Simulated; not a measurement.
# CsSe3: one candidate structure, part 2 of 3

Aim: relax CsSe3 from this start, A15 type (Pm-3n, No. 223), and see where it ends.

DFT PBE, scalar-relativistic, plane waves, PAW.

**3. Full relaxation**

Contents of input.yaml:

```yaml
crystal:
  lattice:
    - [6.3551818775, 0.0, 0.0]
    - [0.0, 6.3551818775, 0.0]
    - [0.0, 0.0, 6.3551818775]
  atoms:
    - { symbol: Cs, position: [0.0, 0.0, 0.0] }
    - { symbol: Cs, position: [0.5, 0.5, 0.5] }
    - { symbol: Se, position: [0.0, 0.5, 0.25] }
    - { symbol: Se, position: [0.0, 0.5, 0.75] }
    - { symbol: Se, position: [0.25, 0.0, 0.5] }
    - { symbol: Se, position: [0.75, 0.0, 0.5] }
    - { symbol: Se, position: [0.5, 0.75, 0.0] }
    - { symbol: Se, position: [0.5, 0.25, 0.0] }
basis:
  ecutwfc: 420
kpoints:
  mp_grid: { grid: [6, 6, 6] }
hamiltonian:
  xc: pbe
scf:
  occupations: { method: gaussian, width: 0.1 }
output:
  forces: true
  stress: true
  eigenvalues: true
relax:
  adjacent_minimum: "off"
  f_tol: 0.01
  max_steps: 80
  cell: { stress_tol: 0.05 }
```

The run is started by

```bash
> dft run input.yaml --threads 1 --pin off --max-ram 2560MiB --backend cpu --events-out ev --progress --plain --runs-dir out
```

Standard output:

```text
Warning: RAYON_NUM_THREADS=1 ignored (pool sized by the plan → 1); use --threads N
Engine: dft, x86_64-unknown-linux-gnu
Pseudopotentials: kind: paw
Pseudopotential: Cs, paw, valence charge 9, recommended cutoff 420 eV (normal), Cs.paw
Pseudopotential: Se, paw, valence charge 16, recommended cutoff 420 eV (normal), Se.paw
Functional definition: PBE
  parameter kappa = 0.804
  parameter beta = 0.06672455060314922
  exchange = pbe_x(kappa = kappa, mu = beta*pi^2/3)
  correlation = pbe_c(beta = beta)
Crystal: 8 atoms, lattice volume = 256.675 Å³
Basis set: ecut = 420 eV, 4945 PW (Γ), exchange–correlation on 90×90×90 points (8 copies of the dense FFT grid, shifted against one another)
Bands: 69, of which v1, the nominal top of the filled ones, is band 57 counted from 1 (56 counted from 0)
Symmetry: 48 space group operations
Space group: Pm-3n (ITA 223), of the structure as read, at distance tolerance 6.4e-5 Å
k-points: 20 of 216
Non-local potential: Cs, projectors of the file, l = 0: 3, l = 1: 2, l = 2: 2, l = 3: 2
Non-local potential: Se, projectors of the file, l = 0: 2, l = 1: 2, l = 2: 3, l = 3: 1
PAW form: soft (Blöchl's): semilocal exchange-correlation on the pseudo side does not see the compensation charge
PAW one-centre angular grid: Cs, 194 points (default); XC on 64 Gauss nodes
PAW one-centre angular grid: Se, 590 points (default); XC on 64 Gauss nodes
Initial density: superposition of atomic densities (neutral atoms: chi_scale 0, normalization atom), corrected by the library's trained network
Initial wavefunctions: pseudopotential atomic-orbital guess
Functional: x = pbe(κ = 0.804, μ = 0.2195149727645171), c = pbe(β = 0.06672455060314922)
SCF iter   1: F=—  HF=-44153.513313 eV  |F-HF|=—  |Δ(HF+E_count)|=         —  Δρ=1.62e-3  dr2=7.36e-3  ethr=1.77e-3  ⟨swp⟩=8.9  Hψ=5696  notcnv=0  defer=24
preconditioner: auto → Kerker (q_TF=auto, 2.383 Å⁻¹)  [metal: Δε(μ)=0.028 eV  Ē_g=9.276 eV  σ=0.100 eV  W_gap=0.16  n_scr=56 (ndim 8)  ℏωp=16.4 eV  f_vac=0.000  D(μ)=18.00/eV (n_scr^D=178)]
SCF iter   2: F=—  HF=-44153.512040 eV  |F-HF|=—  |Δ(HF+E_count)|=   1.27e-3  Δρ=9.76e-4  dr2=3.48e-3  ethr=6.46e-6  ⟨swp⟩=2.5  Hψ=2389  notcnv=0  defer=27
SCF iter   3: F=—  HF=-44153.511770 eV  |F-HF|=—  |Δ(HF+E_count)|=   2.70e-4  Δρ=2.63e-4  dr2=2.60e-4  ethr=3.05e-6  ⟨swp⟩=3.0  Hψ=2590  notcnv=0  defer=27
SCF iter   4: F=—  HF=-44153.511573 eV  |F-HF|=—  |Δ(HF+E_count)|=   1.97e-4  Δρ=1.66e-4  dr2=8.43e-5  ethr=2.28e-7  ⟨swp⟩=2.0  Hψ=2463  notcnv=0  defer=27
SCF iter   5: F=—  HF=-44153.511541 eV  |F-HF|=—  |Δ(HF+E_count)|=   3.19e-5  Δρ=5.17e-5  dr2=1.66e-5  ethr=7.39e-8  ⟨swp⟩=2.1  Hψ=2468  notcnv=0  defer=27
SCF iter   6: F=—  HF=-44153.511539 eV  |F-HF|=—  |Δ(HF+E_count)|=   1.83e-6  Δρ=1.95e-5  dr2=1.99e-6  ethr=1.45e-8  ⟨swp⟩=2.0  Hψ=1702  notcnv=0  defer=27
SCF iter   7: F=—  HF=-44153.511539 eV  |F-HF|=—  |Δ(HF+E_count)|=   9.70e-8  Δρ=6.54e-6  dr2=2.50e-7  ethr=1.75e-9  ⟨swp⟩=2.0  Hψ=1861  notcnv=0  defer=27
SCF iter   8: F=-44153.511539 eV  HF=-44153.511539 eV  |F-HF|=3.93e-9  |Δ(HF+E_count)|=   2.09e-8  Δρ=1.79e-6  dr2=1.81e-8  ethr=8.77e-11  ⟨swp⟩=10.2  Hψ=6172  notcnv=0
SCF 1 converged in 8 iterations: F = -44153.511539 eV  dr2 = 1.81e-8
relax step   1: F+E_penalty+E_count = -44153.51153932 eV  Δ(F+E_penalty+E_count) = +0.000e0 eV  max|allowed force component| = 2.620e-18 eV/Å  Δτ_max = 0.0000 Å  P = -2.073 GPa  Ω = 256.675 Å³  (8 SCF iters, dr2 threshold 1.00e-7 eV, accepted)
Crystal: 8 atoms, lattice volume = 241.756 Å³
Basis set: ecut = 420 eV, 4729 PW (Γ), exchange–correlation on 90×90×90 points (8 copies of the dense FFT grid, shifted against one another)
Initial density: handed on by an earlier stage of this run
Initial wavefunctions: those handed on with the density
iter 1 solved again at ethr=1.25e-5 eV; its pass at ethr=3.10e-3 eV (dr2=1.43e-2 eV) is discarded
SCF iter   1: F=—  HF=-44153.658323 eV  |F-HF|=—  |Δ(HF+E_count)|=         —  Δρ=1.42e-3  dr2=1.40e-2  ethr=1.25e-5  ⟨swp⟩=2.1  Hψ=6466  notcnv=0
preconditioner: auto → Kerker (q_TF=auto, 2.407 Å⁻¹)  [metal: Δε(μ)=0.013 eV  Ē_g=9.431 eV  σ=0.100 eV  W_gap=0.07  n_scr=56 (ndim 8)  ℏωp=16.9 eV  f_vac=0.000  D(μ)=16.51/eV (n_scr^D=178)]
SCF iter   2: F=—  HF=-44153.655521 eV  |F-HF|=—  |Δ(HF+E_count)|=   2.80e-3  Δρ=9.58e-4  dr2=7.64e-3  ethr=1.22e-5  ⟨swp⟩=1.0  Hψ=1380  notcnv=0
SCF iter   3: F=—  HF=-44153.652411 eV  |F-HF|=—  |Δ(HF+E_count)|=   3.11e-3  Δρ=3.32e-4  dr2=8.18e-4  ethr=6.70e-6  ⟨swp⟩=2.0  Hψ=1731  notcnv=0
SCF iter   4: F=—  HF=-44153.652084 eV  |F-HF|=—  |Δ(HF+E_count)|=   3.28e-4  Δρ=2.20e-4  dr2=1.52e-4  ethr=7.18e-7  ⟨swp⟩=2.3  Hψ=2530  notcnv=0
SCF iter   5: F=—  HF=-44153.652040 eV  |F-HF|=—  |Δ(HF+E_count)|=   4.37e-5  Δρ=5.02e-5  dr2=7.23e-6  ethr=1.33e-7  ⟨swp⟩=2.0  Hψ=1849  notcnv=0
SCF iter   6: F=-44153.652042 eV  HF=-44153.652042 eV  |F-HF|=2.73e-7  |Δ(HF+E_count)|=   2.03e-6  Δρ=1.23e-5  dr2=4.30e-7  ethr=7.02e-10  ⟨swp⟩=6.4  Hψ=5972  notcnv=0
SCF 2 converged in 6 iterations: F = -44153.652042 eV  dr2 = 4.30e-7
relax step   2: F+E_penalty+E_count = -44153.65204231 eV  Δ(F+E_penalty+E_count) = -1.405e-1 eV  max|allowed force component| = 4.463e-18 eV/Å  Δτ_max = 0.0000 Å  P = -0.859 GPa  Ω = 241.756 Å³  energy of the carried Pulay correction = +4.047e-4 eV  (6 SCF iters, dr2 threshold 8.00e-7 eV, accepted)
Crystal: 8 atoms, lattice volume = 232.216 Å³
Basis set: ecut = 420 eV, 4553 PW (Γ), exchange–correlation on 90×90×90 points (8 copies of the dense FFT grid, shifted against one another)
iter 1 solved again at ethr=4.91e-6 eV; its pass at ethr=3.10e-3 eV (dr2=5.59e-3 eV) is discarded
SCF iter   1: F=—  HF=-44153.675684 eV  |F-HF|=—  |Δ(HF+E_count)|=         —  Δρ=9.21e-4  dr2=5.49e-3  ethr=4.91e-6  ⟨swp⟩=2.0  Hψ=6494  notcnv=0
preconditioner: auto → Kerker (q_TF=auto, 2.423 Å⁻¹)  [metal: Δε(μ)=0.016 eV  Ē_g=9.531 eV  σ=0.100 eV  W_gap=0.09  n_scr=56 (ndim 8)  ℏωp=17.2 eV  f_vac=0.000  D(μ)=15.80/eV (n_scr^D=170)]
SCF iter   2: F=—  HF=-44153.674599 eV  |F-HF|=—  |Δ(HF+E_count)|=   1.08e-3  Δρ=6.21e-4  dr2=2.98e-3  ethr=4.81e-6  ⟨swp⟩=1.0  Hψ=1380  notcnv=0
SCF iter   3: F=—  HF=-44153.673395 eV  |F-HF|=—  |Δ(HF+E_count)|=   1.20e-3  Δρ=2.10e-4  dr2=3.14e-4  ethr=2.62e-6  ⟨swp⟩=2.0  Hψ=1718  notcnv=0
SCF iter   4: F=—  HF=-44153.673234 eV  |F-HF|=—  |Δ(HF+E_count)|=   1.61e-4  Δρ=1.33e-4  dr2=5.23e-5  ethr=2.76e-7  ⟨swp⟩=2.1  Hψ=2510  notcnv=0
SCF iter   5: F=—  HF=-44153.673231 eV  |F-HF|=—  |Δ(HF+E_count)|=   3.23e-6  Δρ=3.23e-5  dr2=2.81e-6  ethr=4.59e-8  ⟨swp⟩=2.0  Hψ=1892  notcnv=0
SCF iter   6: F=-44153.673231 eV  HF=-44153.673231 eV  |F-HF|=9.17e-8  |Δ(HF+E_count)|=   5.60e-7  Δρ=7.90e-6  dr2=1.43e-7  ethr=7.02e-10  ⟨swp⟩=7.5  Hψ=5735  notcnv=0
SCF 3 converged in 6 iterations: F = -44153.673231 eV  dr2 = 1.43e-7
relax step   3: F+E_penalty+E_count = -44153.67323142 eV  Δ(F+E_penalty+E_count) = -2.119e-2 eV  max|allowed force component| = 3.939e-18 eV/Å  Δτ_max = 0.0000 Å  P = +0.198 GPa  Ω = 232.216 Å³  energy of the carried Pulay correction = +6.765e-4 eV  (6 SCF iters, dr2 threshold 8.00e-7 eV, accepted)
Crystal: 8 atoms, lattice volume = 233.945 Å³
Basis set: ecut = 420 eV, 4625 PW (Γ), exchange–correlation on 90×90×90 points (8 copies of the dense FFT grid, shifted against one another)
iter 1 solved again at ethr=1.67e-7 eV; its pass at ethr=3.10e-3 eV (dr2=1.90e-4 eV) is discarded
SCF iter   1: F=—  HF=-44153.674292 eV  |F-HF|=—  |Δ(HF+E_count)|=         —  Δρ=1.66e-4  dr2=1.83e-4  ethr=1.67e-7  ⟨swp⟩=2.0  Hψ=5811  notcnv=0
preconditioner: auto → Kerker (q_TF=auto, 2.420 Å⁻¹)  [metal: Δε(μ)=0.014 eV  Ē_g=9.511 eV  σ=0.100 eV  W_gap=0.08  n_scr=56 (ndim 8)  ℏωp=17.2 eV  f_vac=0.000  D(μ)=15.99/eV (n_scr^D=170)]
SCF iter   2: F=—  HF=-44153.674255 eV  |F-HF|=—  |Δ(HF+E_count)|=   3.61e-5  Δρ=1.13e-4  dr2=1.01e-4  ethr=1.61e-7  ⟨swp⟩=1.0  Hψ=1380  notcnv=0
SCF iter   3: F=—  HF=-44153.674216 eV  |F-HF|=—  |Δ(HF+E_count)|=   3.90e-5  Δρ=3.77e-5  dr2=1.00e-5  ethr=8.84e-8  ⟨swp⟩=2.0  Hψ=1718  notcnv=0
SCF iter   4: F=—  HF=-44153.674173 eV  |F-HF|=—  |Δ(HF+E_count)|=   4.36e-5  Δρ=2.20e-5  dr2=1.48e-6  ethr=8.80e-9  ⟨swp⟩=2.6  Hψ=2592  notcnv=0
iter 5 did not close the SCF: its close was put off for the readings that it lacked (scf_convergence_deferred on its scf_iter line)
SCF iter   5: F=-44153.674173 eV  HF=-44153.674173 eV  |F-HF|=1.08e-8  |Δ(HF+E_count)|=   8.40e-8  Δρ=5.57e-6  dr2=8.72e-8  ethr=1.29e-9  ⟨swp⟩=2.3  Hψ=2217  notcnv=0
SCF iter   6: F=-44153.674173 eV  HF=-44153.674173 eV  |F-HF|=2.55e-9  |Δ(HF+E_count)|=   2.31e-8  Δρ=1.37e-6  dr2=5.36e-9  ethr=7.65e-11  ⟨swp⟩=3.0  Hψ=4695  notcnv=0
SCF 4 converged in 6 iterations: F = -44153.674173 eV  dr2 = 5.36e-9
relax step   4: F+E_penalty+E_count = -44153.67417280 eV  Δ(F+E_penalty+E_count) = -9.414e-4 eV  max|allowed force component| = 5.493e-18 eV/Å  Δτ_max = 0.0000 Å  P = -0.013 GPa  Ω = 233.945 Å³  energy of the carried Pulay correction = +6.265e-4 eV  (6 SCF iters, dr2 threshold 9.78e-8 eV, accepted)
Initial wavefunctions: pseudopotential atomic-orbital guess (no wavefunctions were taken with the density)
iter 1 solved again at ethr=2.09e-7 eV; its pass at ethr=3.10e-3 eV (dr2=2.38e-4 eV) is discarded
SCF iter   1: F=—  HF=-44153.673461 eV  |F-HF|=—  |Δ(HF+E_count)|=         —  Δρ=2.90e-5  dr2=2.84e-7  ethr=2.09e-7  ⟨swp⟩=3.0  Hψ=8863  notcnv=0
preconditioner: auto → Kerker (q_TF=auto, 2.420 Å⁻¹)  [metal: Δε(μ)=0.014 eV  Ē_g=9.512 eV  σ=0.100 eV  W_gap=0.08  n_scr=56 (ndim 8)  ℏωp=17.2 eV  f_vac=0.000  D(μ)=15.98/eV (n_scr^D=170)]
SCF iter   2: F=—  HF=-44153.673426 eV  |F-HF|=—  |Δ(HF+E_count)|=   3.52e-5  Δρ=1.77e-5  dr2=2.33e-7  ethr=2.49e-10  ⟨swp⟩=2.2  Hψ=2565  notcnv=0
SCF iter   3: F=—  HF=-44153.673426 eV  |F-HF|=—  |Δ(HF+E_count)|=   3.62e-7  Δρ=7.13e-6  dr2=5.01e-8  ethr=2.04e-10  ⟨swp⟩=2.0  Hψ=1663  notcnv=0
SCF iter   4: F=—  HF=-44153.673426 eV  |F-HF|=—  |Δ(HF+E_count)|=   3.00e-8  Δρ=8.41e-7  dr2=1.04e-9  ethr=4.40e-11  ⟨swp⟩=2.0  Hψ=1897  notcnv=0
iter 5 did not close the SCF: its close was put off for the readings that it lacked (scf_convergence_deferred on its scf_iter line)
SCF iter   5: F=-44153.673426 eV  HF=-44153.673426 eV  |F-HF|=7.28e-12  |Δ(HF+E_count)|=  1.46e-11  Δρ=9.65e-8  dr2=2.46e-11  ethr=1.00e-12  ⟨swp⟩=2.0  Hψ=2536  notcnv=0
SCF iter   6: F=-44153.673426 eV  HF=-44153.673426 eV  |F-HF|=7.28e-12  |Δ(HF+E_count)|=  7.28e-12  Δρ=3.38e-8  dr2=3.90e-12  ethr=1.00e-12  ⟨swp⟩=3.4  Hψ=4449  notcnv=0
SCF 5 converged in 6 iterations: F = -44153.673426 eV  dr2 = 3.90e-12
relax step   5: F+E_penalty+E_count = -44153.67342648 eV  Δ(F+E_penalty+E_count) = +7.463e-4 eV  max|allowed force component| = 4.355e-18 eV/Å  Δτ_max = 0.0000 Å  P = -0.011 GPa  Ω = 233.945 Å³  stress off target by 1.15e-2 GPa  SCF on the basis re-selected at this cell (its energy is not comparable with the rows above)  (6 SCF iters)
basis re-selected at this cell: Δ(F+E_penalty+E_count) = +7.463e-4 eV, ΔP = +0.001 GPa vs the last step (what re-selecting the basis moved, of the pressure what is left beyond the Pulay correction that the steps carried, after the strain that the cell walked since its last selection, with what the two solves' SCF thresholds leave and, on support functions, any second-order correction that the steps lacked; it is no measure of the basis error at this ecutwfc). This SCF's stress stands 1.15e-2 GPa from its target on what of the cell is left free (relax.cell.stress_tol is 5.00e-2 GPa) and its largest allowed force component is 4.35e-18 eV/Å (relax.f_tol is 1.00e-2 eV/Å): within both
SCF converged after 6 iterations
Free energy (F): -44153.673426 eV
Harris-Foulkes:  -44153.673426 eV  (|F-HF|=7.28e-12)
Internal energy: -44153.593509 eV  (E = F + TS)
E sigma→0 (E₀):  -44153.633468 eV
Entropy (-TS):   -0.079918 eV (-9.990 meV/atom)
Fermi energy:    6.514874 eV
--- Per-component energies (eV) ---
  E_band       = -2427.339100
  E_kinetic    = 985.476790
  E_local      = -15397.678787  (includes V_loc(G=0)·N_el)
  E_nonlocal   = -3508.056502
  E_hartree    = 7530.956554
  E_xc         = -966.562711
  E_vxc        = -832.285696  (∫ρ·V_xc dr)
  E_paw        = -21605.501612  (= ΣΔE_a)
  E_vpaw       = 1263.295421  (= ΣTr[D̂ρ^β])
  E_aug_tail   = -0.003551  (compensation charges beyond the density's cutoff)
  E_ewald      = -11192.223689
  E_smearing   = -0.079918  (= −TS)
  E_closure    = 0.000000  (closes the sum)
  Σ components = -44153.673426   (vs F -44153.673426, Δ=0.00e0)
--- Forces (eV/Å), atoms counted from 1 ---
  atom   1  Cs    -0.00000000     0.00000000     0.00000000
  atom   2  Cs     0.00000000     0.00000000     0.00000000
  atom   3  Se     0.00000000     0.00000000    -0.00000000
  atom   4  Se    -0.00000000    -0.00000000     0.00000000
  atom   5  Se    -0.00000000     0.00000000     0.00000000
  atom   6  Se     0.00000000    -0.00000000    -0.00000000
  atom   7  Se    -0.00000000    -0.00000000     0.00000000
  atom   8  Se     0.00000000     0.00000000    -0.00000000
  max |Σ_I F_I| component: 1.30e-18 eV/Å
--- Stress (GPa, compression-positive) ---
       -0.011469       0.000000       0.000000
        0.000000      -0.011469      -0.000000
        0.000000      -0.000000      -0.011469
  P = ⅓ Tr σ = -0.0115 GPa (-0.115 kbar)
--- Band table (eV; the first three rows and the last of 20) ---
  k-point 0: bands = ["-40.8018", "-40.8017", "-40.8017", "-40.7928", "-40.7928", "-40.7928", "-40.7609", "-40.7609", "-40.7609", "-40.7604", "-40.7604", "-40.7604", "-40.7585", "-40.7585", "-40.7585", "-40.7585", "-40.7585", "-40.7585", "-40.6421", "-40.6421", "-40.6420", "-40.6419", "-40.6419", "-40.6419", "-40.6406", "-40.6404", "-40.6404", "-40.6404", "-40.6400", "-40.6400", "-13.1807", "-13.1322", "-6.1619", "-5.5120", "-5.5120", "-4.5416", "-4.5416", "-4.5416", "-0.4143", "-0.4143", "-0.4143", "-0.2793", "-0.2793", "-0.2793", "2.8544", "2.8544", "3.7382", "4.6748", "4.6748", "4.6748", "5.2694", "5.2694", "5.2694", "6.4663", "6.4663", "6.4663", "6.6912", "6.6912", "6.6912", "8.9396", "8.9396", "8.9396", "12.8964", "13.3926", "13.3926", "13.7671", "13.9342", "13.9342", "13.9342"]
  k-point 1: bands = ["-40.8018", "-40.8017", "-40.8011", "-40.7934", "-40.7928", "-40.7928", "-40.7608", "-40.7608", "-40.7608", "-40.7605", "-40.7604", "-40.7604", "-40.7586", "-40.7586", "-40.7585", "-40.7585", "-40.7585", "-40.7585", "-40.6421", "-40.6421", "-40.6420", "-40.6419", "-40.6419", "-40.6419", "-40.6406", "-40.6404", "-40.6404", "-40.6404", "-40.6400", "-40.6400", "-13.1762", "-13.1342", "-6.1380", "-5.5904", "-5.4620", "-4.6145", "-4.5343", "-4.5343", "-0.4272", "-0.4272", "-0.3271", "-0.3009", "-0.3009", "-0.2390", "2.9487", "2.9567", "3.7814", "4.5220", "4.5220", "4.8471", "5.3336", "5.5154", "5.5154", "6.2918", "6.3634", "6.4849", "6.4849", "6.7259", "6.7259", "8.3153", "8.9223", "8.9223", "12.9904", "13.2106", "13.7332", "13.9072", "13.9218", "14.0382", "14.0382"]
  k-point 2: bands = ["-40.8018", "-40.8017", "-40.7995", "-40.7951", "-40.7928", "-40.7928", "-40.7608", "-40.7607", "-40.7607", "-40.7605", "-40.7601", "-40.7601", "-40.7590", "-40.7590", "-40.7585", "-40.7585", "-40.7585", "-40.7585", "-40.6421", "-40.6421", "-40.6420", "-40.6419", "-40.6419", "-40.6419", "-40.6405", "-40.6404", "-40.6403", "-40.6403", "-40.6400", "-40.6400", "-13.1649", "-13.1406", "-6.0656", "-5.7650", "-5.3115", "-4.8160", "-4.5194", "-4.5194", "-0.4751", "-0.4751", "-0.3196", "-0.3196", "-0.1531", "-0.1437", "3.0084", "3.1244", "4.3320", "4.3320", "4.4206", "5.0395", "5.5178", "5.5523", "5.9157", "5.9157", "6.1050", "6.5032", "6.5032", "6.8100", "6.8100", "6.9963", "8.8871", "8.8871", "12.6007", "13.2059", "13.2059", "13.6855", "13.9370", "14.0083", "14.2110"]
  k-point 19: bands = ["-40.7973", "-40.7973", "-40.7973", "-40.7973", "-40.7973", "-40.7973", "-40.7597", "-40.7597", "-40.7597", "-40.7597", "-40.7596", "-40.7596", "-40.7596", "-40.7596", "-40.7596", "-40.7596", "-40.7594", "-40.7594", "-40.6420", "-40.6420", "-40.6420", "-40.6420", "-40.6420", "-40.6420", "-40.6403", "-40.6403", "-40.6403", "-40.6403", "-40.6403", "-40.6403", "-13.1421", "-13.1421", "-5.3171", "-5.3171", "-5.3171", "-5.3171", "-5.3171", "-5.3171", "-0.0552", "-0.0552", "-0.0552", "-0.0552", "-0.0552", "-0.0552", "4.0772", "4.0772", "5.2700", "5.2700", "5.2700", "5.2700", "5.2700", "5.2700", "6.0645", "6.0645", "6.0645", "6.0645", "6.0645", "6.0645", "6.0841", "6.0841", "6.0841", "6.0841", "13.4706", "13.4706", "13.4706", "13.4706", "13.4706", "13.4706", "14.3396"]
--- Relaxed structure (4 steps of the walk, 4 accepted, 1 SCFs on fresh bases) ---
  F+E_penalty+E_count = -44153.67342648 eV   max|allowed force component| = 4.355e-18 eV/Å   (the final SCF, on the basis selected at the relaxed cell)
  cell:  # Å, volume = 233.9447 Å³
    - [6.161755105638371, -1.2919780043597708e-33, 1.0271626370065257e-33]
    - [-1.2919780043597705e-33, 6.161755105638371, -2.5679065925163143e-34]
    - [5.1358131850326295e-34, -2.246918268451775e-34, 6.161755105638371]
  atoms:
    - { symbol: Cs, position: [-1.3944854473489197e-34, 1.958139358039973e-34, -2.9890550853535594e-36] }
    - { symbol: Cs, position: [0.5, 0.5, 0.5] }
    - { symbol: Se, position: [1.347356039196192e-34, 0.5, 0.25] }
    - { symbol: Se, position: [2.003665725099071e-34, 0.5, 0.7499999999999999] }
    - { symbol: Se, position: [0.25, -5.404344770040864e-35, 0.5] }
    - { symbol: Se, position: [0.7499999999999999, -1.4874618307794723e-34, 0.5] }
    - { symbol: Se, position: [0.5, 0.7499999999999999, 1.7608789859261095e-35] }
    - { symbol: Se, position: [0.5, 0.25, -3.566149879060436e-35] }
```

Wall time 2 min (1 thread of Intel Xeon Platinum 8375C at 2.90GHz (Ice Lake), shared host); peak memory 0.68 GiB.

Step by step:

```
step  energy from step 1 (eV/cell)  largest force component (eV/Å)  pressure (GPa)  volume (Å³)
   1                        0.0000                          0.0000           -2.07       256.68
   2                       -0.1405                          0.0000           -0.86       241.76
   3                       -0.1617                          0.0000            0.20       232.22
   4                       -0.1626                          0.0000           -0.01       233.94
   5                       -0.1619                          0.0000           -0.01       233.94
```

Step 1 is the start. Step 5 repeats the geometry before it on a plane-wave basis chosen anew for that cell, so its energy need not be comparable with the rows above.

|  | before | after | change |
| --- | --- | --- | --- |
| a (Å) | 6.355 | 6.162 | -3.0 % |
| b (Å) | 6.355 | 6.162 | -3.0 % |
| c (Å) | 6.355 | 6.162 | -3.0 % |
| volume (Å³/atom) | 32.08 | 29.24 | -8.9 % |
| shortest distance (Å) | 3.178 | 3.081 | -3.0 % |
| space group (0.01 Å) | Pm-3n | Pm-3n | same |

The run keeps the 48 symmetry operations of the start, so it could not have lowered the symmetry.

(Continued in part 3 of 3.)
